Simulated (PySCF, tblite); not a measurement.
# C5H13AsBN: geometry, infrared bands and NMR shifts

What infrared bands and NMR shifts should C5H13AsBN (`C=C[BH2-][AsH2+]C/C=N\C`) show?

Programs: tblite 0.8.0 and PySCF 2.14.0, with density-fitted response routines of our own. Each step states its level of theory. These are calculated values for one molecule in the gas phase, unless marked as measured. Atoms are numbered from 0 throughout.

### Step 1. Starting geometry

21 atoms, charge 0, multiplicity 1; geometry from: force field or distance geometry start.

Bonds of the start (Å): C0–C1 1.31, C1–B2 1.59, B2–As3 2.05, As3–C4 1.97, C4–C5 1.47, C5–N6 1.30, N6–C7 1.45, C0–H8 1.09, C0–H9 1.07, C1–H10 1.10, B2–H11 1.20, B2–H12 1.22, As3–H13 1.59, As3–H14 1.54, C4–H15 1.13, C4–H16 1.10, C5–H17 1.10, C7–H18 1.12, C7–H19 1.11, C7–H20 1.09.

### Step 2. Relaxing the molecule with GFN2-xTB

The job: settings as JSON, then the geometry in Å.

```
{"job": {"kind": "relax", "xc": "GFN2-xTB", "basis": "xTB"}, "charge": 0, "multiplicity": 1}
C     -2.901500     0.669200    -1.131700
C     -3.103200     0.094700     0.026600
B     -1.957200    -0.584100     0.890100
As    -0.158400     0.313200     0.500800
C      1.098900    -1.156500     0.144300
C      2.139000    -0.835400    -0.848000
N      3.000000     0.123100    -0.706800
C      2.903200     0.905200     0.507800
H     -3.773400     1.099400    -1.623600
H     -1.943800     0.736700    -1.606700
H     -4.109000     0.057800     0.462000
H     -1.936900    -1.760900     0.647200
H     -2.224000    -0.487300     2.074800
H      0.234700     1.075900     1.834100
H     -0.253500     1.344300    -0.633400
H      0.475600    -1.980600    -0.303700
H      1.487300    -1.590900     1.077900
H      2.231300    -1.431200    -1.774000
H      2.329000     1.840500     0.298300
H      3.938600     1.233900     0.743800
H      2.514600     0.350000     1.360600
```

Started as:

```console
$ OMP_NUM_THREADS=1 python probes_run.py task.json out
```

This one command runs all jobs of the session in turn.

The log of the run:

```text
step      E/eV     max force
  0    -645.80259    2.650
  1    -646.01763    2.249
  2    -646.17185    1.086
  3    -646.32765    0.915
  4    -646.42372    0.882
  5    -646.48700    0.813
  6    -646.52837    0.415
  7    -646.54915    0.310
  8    -646.56701    0.327
  9    -646.58537    0.392
 10    -646.60458    0.345
 11    -646.62415    0.353
 12    -646.64156    0.277
 13    -646.65349    0.253
 14    -646.66097    0.190
 15    -646.66731    0.153
 16    -646.67409    0.216
 17    -646.68021    0.200
 18    -646.68453    0.143
 19    -646.68774    0.112
 20    -646.69097    0.148
 21    -646.69441    0.152
 22    -646.69762    0.109
 23    -646.70032    0.133
 24    -646.70286    0.144
 25    -646.70571    0.132
 26    -646.70881    0.127
 27    -646.71177    0.144
 28    -646.71439    0.120
 29    -646.71661    0.109
 30    -646.71832    0.113
 31    -646.71965    0.092
 32    -646.72090    0.087
 33    -646.72224    0.073
 34    -646.72356    0.093
 35    -646.72461    0.069
 36    -646.72545    0.075
 37    -646.72634    0.069
 38    -646.72744    0.085
 39    -646.72862    0.086
 40    -646.72966    0.075
 41    -646.73058    0.071
 42    -646.73158    0.091
 43    -646.73268    0.110
 44    -646.73363    0.075
 45    -646.73422    0.042
 46    -646.73463    0.040
 47    -646.73503    0.070
 48    -646.73547    0.075
 49    -646.73584    0.049
 50    -646.73612    0.040
 51    -646.73639    0.047
 52    -646.73673    0.051
 53    -646.73710    0.045
 54    -646.73741    0.037
 55    -646.73768    0.039
 56    -646.73796    0.052
 57    -646.73835    0.065
 58    -646.73882    0.054
 59    -646.73927    0.043
 60    -646.73965    0.043
 61    -646.74000    0.053
 62    -646.74039    0.058
 63    -646.74082    0.041
 64    -646.74124    0.041
 65    -646.74158    0.037
 66    -646.74186    0.039
 67    -646.74213    0.037
 68    -646.74240    0.036
 69    -646.74269    0.045
 70    -646.74304    0.046
 71    -646.74345    0.051
 72    -646.74388    0.044
 73    -646.74430    0.046
 74    -646.74472    0.044
 75    -646.74520    0.059
 76    -646.74570    0.061
 77    -646.74613    0.042
 78    -646.74650    0.045
 79    -646.74691    0.049
 80    -646.74738    0.072
 81    -646.74795    0.073
 82    -646.74863    0.072
 83    -646.74950    0.063
 84    -646.75020    0.087
 85    -646.75147    0.109
 86    -646.75240    0.081
 87    -646.75297    0.076
 88    -646.75333    0.072
 89    -646.75392    0.058
 90    -646.75484    0.068
 91    -646.75561    0.066
 92    -646.75705    0.077
 93    -646.75868    0.093
 94    -646.75536    0.297
 95    -646.76049    0.062
 96    -646.76135    0.056
 97    -646.76124    0.238
 98    -646.76393    0.075
 99    -646.76493    0.086
100    -646.76564    0.174
101    -646.76792    0.082
102    -646.76883    0.077
103    -646.77017    0.139
104    -646.77191    0.111
105    -646.77269    0.077
106    -646.77441    0.080
107    -646.77494    0.115
108    -646.77572    0.103
109    -646.77756    0.072
110    -646.77831    0.096
111    -646.77932    0.100
112    -646.78035    0.097
113    -646.78114    0.068
114    -646.78190    0.050
115    -646.78250    0.046
116    -646.78290    0.042
117    -646.78348    0.051
118    -646.78391    0.050
119    -646.78432    0.046
120    -646.78463    0.044
121    -646.78490    0.043
122    -646.78518    0.038
123    -646.78549    0.038
124    -646.78587    0.037
125    -646.78637    0.054
126    -646.78698    0.057
127    -646.78770    0.067
128    -646.78846    0.065
129    -646.78932    0.069
130    -646.79026    0.077
131    -646.79127    0.068
132    -646.79237    0.084
133    -646.79370    0.091
134    -646.79550    0.087
135    -646.79795    0.104
136    -646.80139    0.188
137    -646.80357    0.259
138    -646.81096    0.158
139    -646.81871    0.250
140    -646.82562    0.184
141    -646.83156    0.167
142    -646.83696    0.246
143    -646.83591    0.440
144    -646.84348    0.142
145    -646.84570    0.170
146    -646.84805    0.164
147    -646.84985    0.144
148    -646.85181    0.156
149    -646.85440    0.112
150    -646.85743    0.140
151    -646.86026    0.109
152    -646.86171    0.162
153    -646.86429    0.123
154    -646.86617    0.110
155    -646.86871    0.101
156    -646.87223    0.212
157    -646.87518    0.111
158    -646.87978    0.154
159    -646.88325    0.146
160    -646.88547    0.137
161    -646.88708    0.207
162    -646.89132    0.146
163    -646.89480    0.137
164    -646.90019    0.172
165    -646.90398    0.167
166    -646.91058    0.239
167    -646.91208    0.300
168    -646.91556    0.347
169    -646.92139    0.198
170    -646.92586    0.125
171    -646.93106    0.207
172    -646.93625    0.184
173    -646.94153    0.119
174    -646.94497    0.148
175    -646.94782    0.197
176    -646.95024    0.139
177    -646.95191    0.137
178    -646.95417    0.131
179    -646.95562    0.096
180    -646.95686    0.074
181    -646.95795    0.056
182    -646.95837    0.073
183    -646.95875    0.043
184    -646.95916    0.051
185    -646.95950    0.062
186    -646.95992    0.065
187    -646.96037    0.061
188    -646.96082    0.054
189    -646.96130    0.054
190    -646.96181    0.052
191    -646.96227    0.062
192    -646.96267    0.068
193    -646.96302    0.063
194    -646.96339    0.054
195    -646.96379    0.042
196    -646.96415    0.049
197    -646.96444    0.044
198    -646.96472    0.037
199    -646.96500    0.035
200    -646.96528    0.031
201    -646.96553    0.028
202    -646.96575    0.036
203    -646.96596    0.035
204    -646.96618    0.039
205    -646.96636    0.040
206    -646.96648    0.025
207    -646.96656    0.022
208    -646.96662    0.021
209    -646.96666    0.016
210    -646.96669    0.014
211    -646.96672    0.014
212    -646.96676    0.020
213    -646.96683    0.022
214    -646.96691    0.015
215    -646.96699    0.017
216    -646.96707    0.019
217    -646.96715    0.020
218    -646.96723    0.019
219    -646.96730    0.014
220    -646.96734    0.009
```

Relaxation path: (not every step is listed)

| step | energy from step 0 (eV) | largest force (eV/Å) |
| --- | --- | --- |
| 0 | 0.0000 | 2.6498 |
| 1 | -0.2150 | 2.2486 |
| 2 | -0.3693 | 1.0860 |
| 3 | -0.5251 | 0.9146 |
| 4 | -0.6211 | 0.8816 |
| 5 | -0.6844 | 0.8133 |
| 6 | -0.7258 | 0.4148 |
| 7 | -0.7466 | 0.3102 |
| 8 | -0.7644 | 0.3269 |
| 28 | -0.9118 | 0.1200 |
| 48 | -0.9329 | 0.0752 |
| 68 | -0.9398 | 0.0364 |
| 88 | -0.9507 | 0.0721 |
| 108 | -0.9731 | 0.1031 |
| 128 | -0.9859 | 0.0649 |
| 148 | -1.0492 | 0.1564 |
| 168 | -1.1130 | 0.3467 |
| 188 | -1.1582 | 0.0536 |
| 208 | -1.1640 | 0.0206 |
| 215 | -1.1644 | 0.0166 |
| 216 | -1.1645 | 0.0191 |
| 217 | -1.1646 | 0.0196 |
| 218 | -1.1646 | 0.0191 |
| 219 | -1.1647 | 0.0140 |
| 220 | -1.1648 | 0.0095 |

Close pairs (by a distance rule), those that changed most:

| bond | before (Å) | after (Å) | change (Å) |
| --- | --- | --- | --- |
| As3–H13 | 1.586 | 1.489 | -0.096 |
| As3–H14 | 1.536 | 1.488 | -0.048 |
| B2–As3 | 2.048 | 2.095 | +0.048 |
| C5–N6 | 1.296 | 1.258 | -0.038 |
| C4–H15 | 1.126 | 1.093 | -0.034 |
| C7–H18 | 1.117 | 1.089 | -0.028 |
| C0–H9 | 1.071 | 1.092 | +0.021 |
| C4–C5 | 1.473 | 1.492 | +0.019 |

The end geometry stands in the next job.

### Step 3. Vibrational analysis with GFN2-xTB

The job: settings as JSON, then the geometry in Å.

```
{"job": {"kind": "ir", "xc": "GFN2-xTB", "basis": "xTB"}, "charge": 0, "multiplicity": 1}
C     -3.263853     1.063379    -0.388226
C     -3.059790     0.171084     0.568738
B     -1.733183    -0.663488     0.827796
As    -0.322013    -0.244880    -0.663361
C      1.358273    -1.252445    -0.403445
C      2.533572    -0.404695    -0.759681
N      3.034084     0.529759    -0.081877
C      2.492571     0.885708     1.194887
H     -4.189460     1.607163    -0.507629
H     -2.484631     1.297517    -1.116044
H     -3.882334    -0.005299     1.256089
H     -1.846706    -1.851539     0.721030
H     -1.130348    -0.360151     1.819614
H      0.224312     1.110771    -0.949537
H     -0.544924    -0.520817    -2.108487
H      1.317095    -2.153764    -1.019668
H      1.386628    -1.550414     0.649993
H      3.006994    -0.595565    -1.718802
H      2.844641     1.887965     1.436640
H      2.862512     0.197892     1.960271
H      1.387641     0.868764     1.222270
```

The log of the run:

```text
mode    cm-1     km/mol
  1      33.2      1.53
  2      55.3      2.79
  3      62.3      1.61
  4      83.9      2.10
  5     103.4      2.08
  6     135.8      2.56
  7     167.0      0.62
  8     179.1      9.02
  9     245.5      0.14
 10     309.1      8.51
 11     318.1      1.34
 12     443.0      2.53
 13     446.9      3.93
 14     514.3      7.15
 15     580.7     83.29
 16     590.7      9.96
 17     662.1     19.20
 18     720.7     94.57
 19     747.8     27.79
 20     828.9     11.01
 21     848.1     14.50
 22     861.5     65.53
 23     881.3     11.47
 24     916.0     23.12
 25     948.4    171.31
 26     963.2      2.79
 27    1008.2    109.04
 28    1032.7      9.76
 29    1047.9     69.93
 30    1069.0     55.03
 31    1079.6      1.57
 32    1094.1     31.03
 33    1142.1      1.49
 34    1145.6     67.40
 35    1171.2     30.58
 36    1272.6      0.86
 37    1323.1     20.79
 38    1381.0      3.75
 39    1414.0      1.55
 40    1424.7      2.36
 41    1455.5      1.18
 42    1472.2      5.02
 43    1677.7      1.81
 44    1715.4    139.07
 45    1991.5    577.55
 46    2005.7    390.39
 47    2340.8    159.44
 48    2369.5    143.14
 49    2797.3     81.25
 50    2914.7    102.64
 51    2919.6     42.66
 52    2943.4     21.76
 53    2954.1     17.53
 54    2999.6     49.78
 55    3010.0     70.97
 56    3013.9     20.53
 57    3068.2     84.43
```

Which atoms move in the most intense modes:

| cm⁻¹ | km/mol | atoms |
| --- | --- | --- |
| 948 | 171.3 | H12 17 %, H13 13 %, H11 13 %, H14 13 % |
| 1008 | 109.0 | H13 24 %, H14 23 %, H8 14 %, H9 13 % |
| 1715 | 139.1 | C5 52 %, N6 45 % |
| 1992 | 577.5 | H13 80 %, H14 18 % |
| 2006 | 390.4 | H14 80 %, H13 18 % |
| 2341 | 159.4 | H12 70 %, H11 21 % |
| 2370 | 143.1 | H11 72 %, H12 23 % |
| 2915 | 102.6 | H16 50 %, H9 43 % |

### Step 4. Nuclear shieldings: PBE0/pcSseg-1

Settings changed since step 3:

```diff
@@ -1,2 +1,2 @@
-{"job": {"kind": "ir", "xc": "GFN2-xTB", "basis": "xTB"}, "charge": 0, "multiplicity": 1}
+{"job": {"kind": "nmr", "xc": "PBE0", "basis": "pcSseg-1"}, "charge": 0, "multiplicity": 1}
 C     -3.263853     1.063379    -0.388226
```

Level: GIAO PBE0/pcSseg-1 NMR shielding, non-relativistic, gas phase.

The log of the run:

```text
coarse grid: 75672 points
cycle   1  E = -2512.7577462493  dE = -6.021e-03  |g| = 8.982e-01  |ddm| = 4.056e+00
cycle   2  E = -2512.6958488324  dE =  6.190e-02  |g| = 9.522e-01  |ddm| = 1.501e+00
cycle   3  E = -2512.8488399031  dE = -1.530e-01  |g| = 2.531e-01  |ddm| = 1.022e+00
cycle   4  E = -2512.8618245611  dE = -1.298e-02  |g| = 8.921e-02  |ddm| = 2.268e-01
cycle   5  E = -2512.8633907919  dE = -1.566e-03  |g| = 1.390e-02  |ddm| = 7.654e-02
cycle   6  E = -2512.8634263074  dE = -3.552e-05  |g| = 7.061e-03  |ddm| = 1.688e-02
cycle   7  E = -2512.8634381954  dE = -1.189e-05  |g| = 1.553e-03  |ddm| = 6.279e-03
cycle   8  E = -2512.8634388504  dE = -6.549e-07  |g| = 4.372e-04  |ddm| = 2.001e-03
final grid: 161152 points
cycle   9  E = -2512.8634363627  dE = -1.397e-07  |g| = 6.034e-04  |ddm| = 3.229e-03
cycle  10  E = -2512.8634362398  dE =  1.229e-07  |g| = 9.351e-04  |ddm| = 1.442e-03
cycle  11  E = -2512.8634364574  dE = -2.177e-07  |g| = 1.333e-04  |ddm| = 8.508e-04
cycle  12  E = -2512.8634364617  dE = -4.287e-09  |g| = 2.030e-05  |ddm| = 1.165e-04
cycle  13  E = -2512.8634364618  dE = -6.548e-11  |g| = 1.085e-05  |ddm| = 2.590e-05
converged SCF energy = -2512.8634364618

GIAO shielding tensors (ppm)
atom      isotropic    diamagn.    paramagn.     s11        s22        s33       span
  0 C       62.014     257.117    -195.102    -46.048     88.473    143.618    189.666
  1 C       30.107     257.071    -226.964    -96.272     12.447    174.145    270.418
  2 B      122.369     187.836     -65.467     91.309    128.153    147.645     56.336
  3 As    1492.932    2882.111   -1389.179   1249.167   1506.678   1722.951    473.785
  4 C      169.198     255.107     -85.909    151.814    172.736    183.042     31.227
  5 C       18.974     253.638    -234.664    -98.360     32.397    122.885    221.245
  6 N     -121.280     325.638    -446.918   -499.105   -143.248    278.514    777.618
  7 C      145.280     252.462    -107.182    129.735    136.681    169.424     39.688
  8 H       26.393      27.854      -1.461     23.974     24.752     30.453      6.479
  9 H       26.995      35.168      -8.172     24.064     24.481     32.441      8.377
 10 H       24.784      27.914      -3.130     23.010     24.695     26.648      3.638
 11 H       28.694      30.371      -1.678     24.522     28.095     33.464      8.942
 12 H       28.530      30.819      -2.289     24.193     28.800     32.596      8.402
 13 H       27.726      33.682      -5.956     20.208     24.641     38.329     18.121
 14 H       27.050      32.502      -5.452     20.078     22.827     38.245     18.167
 15 H       29.441      31.825      -2.384     24.901     26.715     36.706     11.805
 16 H       29.238      33.083      -3.845     25.710     27.519     34.483      8.773
 17 H       23.506      28.822      -5.316     20.355     22.414     27.749      7.394
 18 H       27.382      29.831      -2.450     23.916     26.144     32.085      8.168
 19 H       28.437      30.050      -1.613     25.324     26.583     33.406      8.082
 20 H       28.552      35.084      -6.532     23.287     29.229     33.140      9.853
```

Wall time 91 s (1 thread of Arm Neoverse N1, shared host); peak memory 0.98 GiB.

Shifts follow as δ = σ(reference) − σ, with reference shieldings (ppm) from runs at the same level and on the same kind of geometry: ¹H TMS 31.72, ¹³C TMS 186.9, ¹⁵N NH3 267.7, ¹¹B BF3·OEt2 100.1, ⁷⁵As AsH3 1989. The references are single molecules in the gas phase, so shifts against H2O, NH3, PH3, H3PO4 or CFCl3 are not on the usual liquid scales and can be off by tens of ppm. Shifts against hydride references such as AlH4− lie on their own scale. Atoms listed in one row are averaged.

| atoms | environment | σ (ppm) | δ (ppm) |
| --- | --- | --- | --- |
| C5 | C=N carbon | 19.0 | 168.0 |
| C1 | alkene CH | 30.1 | 156.8 |
| C0 | terminal =CH2 carbon | 62.0 | 124.9 |
| C7 | methyl carbon bonded to N | 145.3 | 41.6 |
| C4 | sp3 CH2 bonded to As | 169.2 | 17.7 |
| H17 | hydrogen on a C=N carbon | 23.51 | 8.21 |
| H10 | hydrogen on an alkene CH | 24.78 | 6.93 |
| H8 | hydrogen on a terminal =CH2 carbon | 26.39 | 5.32 |
| H9 | hydrogen on a terminal =CH2 carbon | 27.00 | 4.72 |
| H13, H14 | hydrogen on an arsenic bonded to C, B | 27.39 | 4.33 |
| H18, H19, H20 | hydrogen on a methyl carbon bonded to N | 28.12 | 3.59 |
| H11, H12 | hydrogen on a boron bonded to C, As | 28.61 | 3.11 |
| H15, H16 | hydrogen on an sp3 CH2 bonded to As | 29.34 | 2.38 |
| B2 | boron bonded to C, As, 2 H | 122.4 | -22.3 |
| As3 | arsenic bonded to C, B, 2 H | 1493 | 496 |
| N6 | imine nitrogen | -121.3 | 389.0 |

Charges from the same density, by scheme (e):

| atoms | Mulliken | IAO | Hirshfeld | ESP fit |
| --- | --- | --- | --- | --- |
| C0 | -0.23 | -0.34 | -0.13 | -0.49 |
| C1 | -0.35 | -0.22 | -0.11 | -0.17 |
| B2 | 0.15 | -0.42 | -0.08 | 0.03 |
| As3 | -0.02 | 0.71 | 0.39 | 0.38 |
| C4 | -0.36 | -0.48 | -0.10 | -0.34 |
| C5 | 0.06 | 0.01 | 0.03 | 0.34 |
| N6 | -0.40 | -0.27 | -0.16 | -0.60 |
| C7 | -0.15 | -0.31 | -0.07 | 0.26 |

Mayer bond orders: C0–C1 1.97, C1–B2 0.95, B2–As3 0.62, As3–C4 0.97, C4–C5 0.98, C5–N6 1.98, N6–C7 0.98.

### Step 5. What came out

```
                                                              quantity                                               value
                             strongest single infrared mode (GFN2-xTB)                               1992 cm⁻¹, 578 km/mol
                                          zero-point energy (GFN2-xTB)                                      101.4 kcal/mol
                                ¹³C shifts against TMS (PBE0/pcSseg-1)                 168.0, 156.8, 124.9, 41.6, 17.7 ppm
¹H shifts against TMS (PBE0/pcSseg-1, means over atoms taken as alike)  8.21, 6.93, 5.32, 4.72, 4.33, 3.59, 3.11, 2.38 ppm
                           ¹¹B shifts against BF3·OEt2 (PBE0/pcSseg-1)                                           -22.3 ppm
                              ⁷⁵As shifts against AsH3 (PBE0/pcSseg-1)                                             496 ppm
                                ¹⁵N shifts against NH3 (PBE0/pcSseg-1)                                           389.0 ppm
```

The optimisation took 220 steps and gained 1.165 eV; among the close pairs (by a distance rule), As3–H13 changed most, from 1.586 to 1.489 Å. All 57 modes are real, so the xTB geometry is a minimum. The strongest single mode, at 1992 cm⁻¹, moves mainly H13. GFN2-xTB is a fitted tight-binding method: band positions and strengths are rough. Its intensities can rank the bands wrongly. At PBE0/pcSseg-1: The widest tensor belongs to N6: span 778 ppm, with a paramagnetic part of -447 ppm. Spin-orbit coupling is left out, which matters for shieldings and couplings at and beside the heavy atoms.
